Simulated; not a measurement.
# Ga64CN62O: the cost of one run

Method: DFT PBE, scalar-relativistic, plane waves, PAW.

## Step 1: Starting point

It takes space group Cm (No. 8, monoclinic). Conventional cell: a = 22.101 Å, b = 12.760 Å, c = 10.378 Å, α = 90.00°, β = 90.00°, γ = 90.00°. Ga (site symmetry m) has 3 N at 1.95 Å and 1 C at 1.96 Å as nearest neighbours. Ga (site symmetry m) is surrounded by 1 O at 1.95 Å and 3 N at 1.95 to 1.96 Å. Around Ga (site symmetry 1) lie 4 N at 1.95 to 1.96 Å. Ga (site symmetry m) has 4 N at 1.95 to 1.96 Å as nearest neighbours. Only part of the 80 independent sites is listed.

Coordinates:

```cif
data_structure
_symmetry_space_group_name_H-M 'P 1'
_symmetry_Int_Tables_number 1
_cell_length_a 12.7600
_cell_length_b 12.7600
_cell_length_c 10.3780
_cell_angle_alpha 90.000
_cell_angle_beta 90.000
_cell_angle_gamma 120.000
_cell_volume 1463.34
loop_
_atom_site_label
_atom_site_type_symbol
_atom_site_fract_x
_atom_site_fract_y
_atom_site_fract_z
_atom_site_occupancy
Ga1 Ga 0.08333 0.16667 0.00000 1
Ga2 Ga 0.08333 0.16667 0.50000 1
Ga3 Ga 0.08333 0.41667 0.00000 1
Ga4 Ga 0.08333 0.41667 0.50000 1
Ga5 Ga 0.08333 0.66667 0.00000 1
Ga6 Ga 0.08333 0.66667 0.50000 1
Ga7 Ga 0.08333 0.91667 0.00000 1
Ga8 Ga 0.08333 0.91667 0.50000 1
Ga9 Ga 0.33333 0.16667 0.00000 1
Ga10 Ga 0.33333 0.16667 0.50000 1
Ga11 Ga 0.33333 0.41667 0.00000 1
Ga12 Ga 0.33333 0.41667 0.50000 1
Ga13 Ga 0.33333 0.66667 0.00000 1
Ga14 Ga 0.33333 0.66667 0.50000 1
Ga15 Ga 0.33333 0.91667 0.00000 1
Ga16 Ga 0.33333 0.91667 0.50000 1
Ga17 Ga 0.58333 0.16667 0.00000 1
Ga18 Ga 0.58333 0.16667 0.50000 1
Ga19 Ga 0.58333 0.41667 0.00000 1
Ga20 Ga 0.58333 0.41667 0.50000 1
Ga21 Ga 0.58333 0.66667 0.00000 1
Ga22 Ga 0.58333 0.66667 0.50000 1
Ga23 Ga 0.58333 0.91667 0.00000 1
Ga24 Ga 0.58333 0.91667 0.50000 1
Ga25 Ga 0.83333 0.16667 0.00000 1
Ga26 Ga 0.83333 0.16667 0.50000 1
Ga27 Ga 0.83333 0.41667 0.00000 1
Ga28 Ga 0.83333 0.41667 0.50000 1
Ga29 Ga 0.83333 0.66667 0.00000 1
Ga30 Ga 0.83333 0.66667 0.50000 1
Ga31 Ga 0.83333 0.91667 0.00000 1
Ga32 Ga 0.83333 0.91667 0.50000 1
Ga33 Ga 0.16667 0.08333 0.25000 1
Ga34 Ga 0.16667 0.08333 0.75000 1
Ga35 Ga 0.16667 0.33333 0.25000 1
Ga36 Ga 0.16667 0.33333 0.75000 1
Ga37 Ga 0.16667 0.58333 0.25000 1
Ga38 Ga 0.16667 0.58333 0.75000 1
Ga39 Ga 0.16667 0.83333 0.25000 1
Ga40 Ga 0.16667 0.83333 0.75000 1
Ga41 Ga 0.41667 0.08333 0.25000 1
Ga42 Ga 0.41667 0.08333 0.75000 1
Ga43 Ga 0.41667 0.33333 0.25000 1
Ga44 Ga 0.41667 0.33333 0.75000 1
Ga45 Ga 0.41667 0.58333 0.25000 1
Ga46 Ga 0.41667 0.58333 0.75000 1
Ga47 Ga 0.41667 0.83333 0.25000 1
Ga48 Ga 0.41667 0.83333 0.75000 1
Ga49 Ga 0.66667 0.08333 0.25000 1
Ga50 Ga 0.66667 0.08333 0.75000 1
Ga51 Ga 0.66667 0.33333 0.25000 1
Ga52 Ga 0.66667 0.33333 0.75000 1
Ga53 Ga 0.66667 0.58333 0.25000 1
Ga54 Ga 0.66667 0.58333 0.75000 1
Ga55 Ga 0.66667 0.83333 0.25000 1
Ga56 Ga 0.66667 0.83333 0.75000 1
Ga57 Ga 0.91667 0.08333 0.25000 1
Ga58 Ga 0.91667 0.08333 0.75000 1
Ga59 Ga 0.91667 0.33333 0.25000 1
Ga60 Ga 0.91667 0.33333 0.75000 1
Ga61 Ga 0.91667 0.58333 0.25000 1
Ga62 Ga 0.91667 0.58333 0.75000 1
Ga63 Ga 0.91667 0.83333 0.25000 1
Ga64 Ga 0.91667 0.83333 0.75000 1
C1 C 0.08333 0.16667 0.18840 1
N1 N 0.08333 0.16667 0.68840 1
N2 N 0.08333 0.41667 0.18840 1
N3 N 0.08333 0.41667 0.68840 1
N4 N 0.08333 0.66667 0.18840 1
N5 N 0.08333 0.66667 0.68840 1
N6 N 0.08333 0.91667 0.18840 1
N7 N 0.08333 0.91667 0.68840 1
N8 N 0.33333 0.16667 0.18840 1
N9 N 0.33333 0.16667 0.68840 1
N10 N 0.33333 0.41667 0.18840 1
N11 N 0.33333 0.41667 0.68840 1
N12 N 0.33333 0.66667 0.18840 1
N13 N 0.33333 0.66667 0.68840 1
N14 N 0.33333 0.91667 0.18840 1
N15 N 0.33333 0.91667 0.68840 1
N16 N 0.58333 0.16667 0.18840 1
N17 N 0.58333 0.16667 0.68840 1
N18 N 0.58333 0.41667 0.18840 1
N19 N 0.58333 0.41667 0.68840 1
N20 N 0.58333 0.66667 0.18840 1
N21 N 0.58333 0.66667 0.68840 1
N22 N 0.58333 0.91667 0.18840 1
N23 N 0.58333 0.91667 0.68840 1
N24 N 0.83333 0.16667 0.18840 1
N25 N 0.83333 0.16667 0.68840 1
N26 N 0.83333 0.41667 0.18840 1
N27 N 0.83333 0.41667 0.68840 1
N28 N 0.83333 0.66667 0.18840 1
N29 N 0.83333 0.66667 0.68840 1
N30 N 0.83333 0.91667 0.18840 1
N31 N 0.83333 0.91667 0.68840 1
N32 N 0.16667 0.08333 0.43840 1
N33 N 0.16667 0.08333 0.93840 1
N34 N 0.16667 0.33333 0.43840 1
N35 N 0.16667 0.33333 0.93840 1
N36 N 0.16667 0.58333 0.43840 1
N37 N 0.16667 0.58333 0.93840 1
N38 N 0.16667 0.83333 0.43840 1
N39 N 0.16667 0.83333 0.93840 1
N40 N 0.41667 0.08333 0.43840 1
N41 N 0.41667 0.08333 0.93840 1
N42 N 0.41667 0.33333 0.43840 1
N43 N 0.41667 0.33333 0.93840 1
N44 N 0.41667 0.58333 0.43840 1
N45 N 0.41667 0.58333 0.93840 1
N46 N 0.41667 0.83333 0.43840 1
N47 N 0.41667 0.83333 0.93840 1
N48 N 0.66667 0.08333 0.43840 1
N49 N 0.66667 0.08333 0.93840 1
N50 N 0.66667 0.33333 0.43840 1
N51 N 0.66667 0.33333 0.93840 1
N52 N 0.66667 0.58333 0.43840 1
N53 N 0.66667 0.58333 0.93840 1
N54 N 0.66667 0.83333 0.43840 1
N55 N 0.66667 0.83333 0.93840 1
O1 O 0.91667 0.08333 0.43840 1
N56 N 0.91667 0.08333 0.93840 1
N57 N 0.91667 0.33333 0.43840 1
N58 N 0.91667 0.33333 0.93840 1
N59 N 0.91667 0.58333 0.43840 1
N60 N 0.91667 0.58333 0.93840 1
N61 N 0.91667 0.83333 0.43840 1
N62 N 0.91667 0.83333 0.93840 1
```

## Step 2: Relaxing the atoms: Ga64CN62O defect cell, no spin

Input file input.yaml:

```yaml
crystal:
  lattice:
    - [12.76, 0.0, 0.0]
    - [-6.38, 11.0504841524, 0.0]
    - [0.0, 0.0, 10.378]
  atoms:
    - { symbol: Ga, position: [0.0833333332, 0.1666666668, 0.0] }
    - { symbol: Ga, position: [0.0833333332, 0.1666666668, 0.5] }
    - { symbol: Ga, position: [0.0833333332, 0.4166666667, 0.0] }
    - { symbol: Ga, position: [0.0833333332, 0.4166666667, 0.5] }
    - { symbol: Ga, position: [0.0833333332, 0.6666666668, 0.0] }
    - { symbol: Ga, position: [0.0833333332, 0.6666666668, 0.5] }
    - { symbol: Ga, position: [0.0833333332, 0.9166666668, 0.0] }
    - { symbol: Ga, position: [0.0833333332, 0.9166666668, 0.5] }
    - { symbol: Ga, position: [0.3333333333, 0.1666666668, 0.0] }
    - { symbol: Ga, position: [0.3333333333, 0.1666666668, 0.5] }
    - { symbol: Ga, position: [0.3333333333, 0.4166666667, 0.0] }
    - { symbol: Ga, position: [0.3333333333, 0.4166666667, 0.5] }
    - { symbol: Ga, position: [0.3333333333, 0.6666666668, 0.0] }
    - { symbol: Ga, position: [0.3333333333, 0.6666666668, 0.5] }
    - { symbol: Ga, position: [0.3333333333, 0.9166666668, 0.0] }
    - { symbol: Ga, position: [0.3333333333, 0.9166666668, 0.5] }
    - { symbol: Ga, position: [0.5833333332, 0.1666666668, 0.0] }
    - { symbol: Ga, position: [0.5833333332, 0.1666666668, 0.5] }
    - { symbol: Ga, position: [0.5833333332, 0.4166666667, 0.0] }
    - { symbol: Ga, position: [0.5833333332, 0.4166666667, 0.5] }
    - { symbol: Ga, position: [0.5833333332, 0.6666666668, 0.0] }
    - { symbol: Ga, position: [0.5833333332, 0.6666666668, 0.5] }
    - { symbol: Ga, position: [0.5833333332, 0.9166666668, 0.0] }
    - { symbol: Ga, position: [0.5833333332, 0.9166666668, 0.5] }
    - { symbol: Ga, position: [0.8333333332, 0.1666666668, 0.0] }
    - { symbol: Ga, position: [0.8333333332, 0.1666666668, 0.5] }
    - { symbol: Ga, position: [0.8333333332, 0.4166666667, 0.0] }
    - { symbol: Ga, position: [0.8333333332, 0.4166666667, 0.5] }
    - { symbol: Ga, position: [0.8333333332, 0.6666666668, 0.0] }
    - { symbol: Ga, position: [0.8333333332, 0.6666666668, 0.5] }
    - { symbol: Ga, position: [0.8333333332, 0.9166666668, 0.0] }
    - { symbol: Ga, position: [0.8333333332, 0.9166666668, 0.5] }
    - { symbol: Ga, position: [0.1666666668, 0.0833333332, 0.25] }
    - { symbol: Ga, position: [0.1666666668, 0.0833333332, 0.75] }
    - { symbol: Ga, position: [0.1666666668, 0.3333333333, 0.25] }
    - { symbol: Ga, position: [0.1666666668, 0.3333333333, 0.75] }
    - { symbol: Ga, position: [0.1666666668, 0.5833333332, 0.25] }
    - { symbol: Ga, position: [0.1666666668, 0.5833333332, 0.75] }
    - { symbol: Ga, position: [0.1666666668, 0.8333333332, 0.25] }
    - { symbol: Ga, position: [0.1666666668, 0.8333333332, 0.75] }
    - { symbol: Ga, position: [0.4166666667, 0.0833333332, 0.25] }
    - { symbol: Ga, position: [0.4166666667, 0.0833333332, 0.75] }
    - { symbol: Ga, position: [0.4166666667, 0.3333333333, 0.25] }
    - { symbol: Ga, position: [0.4166666667, 0.3333333333, 0.75] }
    - { symbol: Ga, position: [0.4166666667, 0.5833333332, 0.25] }
    - { symbol: Ga, position: [0.4166666667, 0.5833333332, 0.75] }
    - { symbol: Ga, position: [0.4166666667, 0.8333333332, 0.25] }
    - { symbol: Ga, position: [0.4166666667, 0.8333333332, 0.75] }
    - { symbol: Ga, position: [0.6666666668, 0.0833333332, 0.25] }
    - { symbol: Ga, position: [0.6666666668, 0.0833333332, 0.75] }
    - { symbol: Ga, position: [0.6666666668, 0.3333333333, 0.25] }
    - { symbol: Ga, position: [0.6666666668, 0.3333333333, 0.75] }
    - { symbol: Ga, position: [0.6666666668, 0.5833333332, 0.25] }
    - { symbol: Ga, position: [0.6666666668, 0.5833333332, 0.75] }
    - { symbol: Ga, position: [0.6666666668, 0.8333333332, 0.25] }
    - { symbol: Ga, position: [0.6666666668, 0.8333333332, 0.75] }
    - { symbol: Ga, position: [0.9166666668, 0.0833333332, 0.25] }
    - { symbol: Ga, position: [0.9166666668, 0.0833333332, 0.75] }
    - { symbol: Ga, position: [0.9166666668, 0.3333333333, 0.25] }
    - { symbol: Ga, position: [0.9166666668, 0.3333333333, 0.75] }
    - { symbol: Ga, position: [0.9166666668, 0.5833333332, 0.25] }
    - { symbol: Ga, position: [0.9166666668, 0.5833333332, 0.75] }
    - { symbol: Ga, position: [0.9166666668, 0.8333333332, 0.25] }
    - { symbol: Ga, position: [0.9166666668, 0.8333333332, 0.75] }
    - { symbol: C, position: [0.0833333332, 0.1666666668, 0.1884] }
    - { symbol: "N", position: [0.0833333332, 0.1666666668, 0.6884] }
    - { symbol: "N", position: [0.0833333332, 0.4166666667, 0.1884] }
    - { symbol: "N", position: [0.0833333332, 0.4166666667, 0.6884] }
    - { symbol: "N", position: [0.0833333332, 0.6666666668, 0.1884] }
    - { symbol: "N", position: [0.0833333332, 0.6666666668, 0.6884] }
    - { symbol: "N", position: [0.0833333332, 0.9166666668, 0.1884] }
    - { symbol: "N", position: [0.0833333332, 0.9166666668, 0.6884] }
    - { symbol: "N", position: [0.3333333333, 0.1666666668, 0.1884] }
    - { symbol: "N", position: [0.3333333333, 0.1666666668, 0.6884] }
    - { symbol: "N", position: [0.3333333333, 0.4166666667, 0.1884] }
    - { symbol: "N", position: [0.3333333333, 0.4166666667, 0.6884] }
    - { symbol: "N", position: [0.3333333333, 0.6666666668, 0.1884] }
    - { symbol: "N", position: [0.3333333333, 0.6666666668, 0.6884] }
    - { symbol: "N", position: [0.3333333333, 0.9166666668, 0.1884] }
    - { symbol: "N", position: [0.3333333333, 0.9166666668, 0.6884] }
    - { symbol: "N", position: [0.5833333332, 0.1666666668, 0.1884] }
    - { symbol: "N", position: [0.5833333332, 0.1666666668, 0.6884] }
    - { symbol: "N", position: [0.5833333332, 0.4166666667, 0.1884] }
    - { symbol: "N", position: [0.5833333332, 0.4166666667, 0.6884] }
    - { symbol: "N", position: [0.5833333332, 0.6666666668, 0.1884] }
    - { symbol: "N", position: [0.5833333332, 0.6666666668, 0.6884] }
    - { symbol: "N", position: [0.5833333332, 0.9166666668, 0.1884] }
    - { symbol: "N", position: [0.5833333332, 0.9166666668, 0.6884] }
    - { symbol: "N", position: [0.8333333332, 0.1666666668, 0.1884] }
    - { symbol: "N", position: [0.8333333332, 0.1666666668, 0.6884] }
    - { symbol: "N", position: [0.8333333332, 0.4166666667, 0.1884] }
    - { symbol: "N", position: [0.8333333332, 0.4166666667, 0.6884] }
    - { symbol: "N", position: [0.8333333332, 0.6666666668, 0.1884] }
    - { symbol: "N", position: [0.8333333332, 0.6666666668, 0.6884] }
    - { symbol: "N", position: [0.8333333332, 0.9166666668, 0.1884] }
    - { symbol: "N", position: [0.8333333332, 0.9166666668, 0.6884] }
    - { symbol: "N", position: [0.1666666668, 0.0833333332, 0.4384] }
    - { symbol: "N", position: [0.1666666668, 0.0833333332, 0.9384] }
    - { symbol: "N", position: [0.1666666668, 0.3333333333, 0.4384] }
    - { symbol: "N", position: [0.1666666668, 0.3333333333, 0.9384] }
    - { symbol: "N", position: [0.1666666668, 0.5833333332, 0.4384] }
    - { symbol: "N", position: [0.1666666668, 0.5833333332, 0.9384] }
    - { symbol: "N", position: [0.1666666668, 0.8333333332, 0.4384] }
    - { symbol: "N", position: [0.1666666668, 0.8333333332, 0.9384] }
    - { symbol: "N", position: [0.4166666667, 0.0833333332, 0.4384] }
    - { symbol: "N", position: [0.4166666667, 0.0833333332, 0.9384] }
    - { symbol: "N", position: [0.4166666667, 0.3333333333, 0.4384] }
    - { symbol: "N", position: [0.4166666667, 0.3333333333, 0.9384] }
    - { symbol: "N", position: [0.4166666667, 0.5833333332, 0.4384] }
    - { symbol: "N", position: [0.4166666667, 0.5833333332, 0.9384] }
    - { symbol: "N", position: [0.4166666667, 0.8333333332, 0.4384] }
    - { symbol: "N", position: [0.4166666667, 0.8333333332, 0.9384] }
    - { symbol: "N", position: [0.6666666668, 0.0833333332, 0.4384] }
    - { symbol: "N", position: [0.6666666668, 0.0833333332, 0.9384] }
    - { symbol: "N", position: [0.6666666668, 0.3333333333, 0.4384] }
    - { symbol: "N", position: [0.6666666668, 0.3333333333, 0.9384] }
    - { symbol: "N", position: [0.6666666668, 0.5833333332, 0.4384] }
    - { symbol: "N", position: [0.6666666668, 0.5833333332, 0.9384] }
    - { symbol: "N", position: [0.6666666668, 0.8333333332, 0.4384] }
    - { symbol: "N", position: [0.6666666668, 0.8333333332, 0.9384] }
    - { symbol: O, position: [0.9166666668, 0.0833333332, 0.4384] }
    - { symbol: "N", position: [0.9166666668, 0.0833333332, 0.9384] }
    - { symbol: "N", position: [0.9166666668, 0.3333333333, 0.4384] }
    - { symbol: "N", position: [0.9166666668, 0.3333333333, 0.9384] }
    - { symbol: "N", position: [0.9166666668, 0.5833333332, 0.4384] }
    - { symbol: "N", position: [0.9166666668, 0.5833333332, 0.9384] }
    - { symbol: "N", position: [0.9166666668, 0.8333333332, 0.4384] }
    - { symbol: "N", position: [0.9166666668, 0.8333333332, 0.9384] }
scf:
  occupations: { method: fixed }
output:
  forces: true
  stress: false
  eigenvalues: true
  efg: {}
hamiltonian:
  xc: pbe
kpoints:
  mp_grid: { grid: [1, 1, 1] }
basis:
  ecutwfc: 450
relax:
  f_tol: 0.02
  max_steps: 40
```

Run with:

```bash
dft run input.yaml --threads 8 --pin off --max-ram 24576MiB --backend cpu --events-out ev --progress --plain --runs-dir out
```

**Question.** How long does this run take on 8 threads of Arm Neoverse N1, shared host, and how much memory does it need?

About 3.6 min, with a peak of 3.1 GiB.
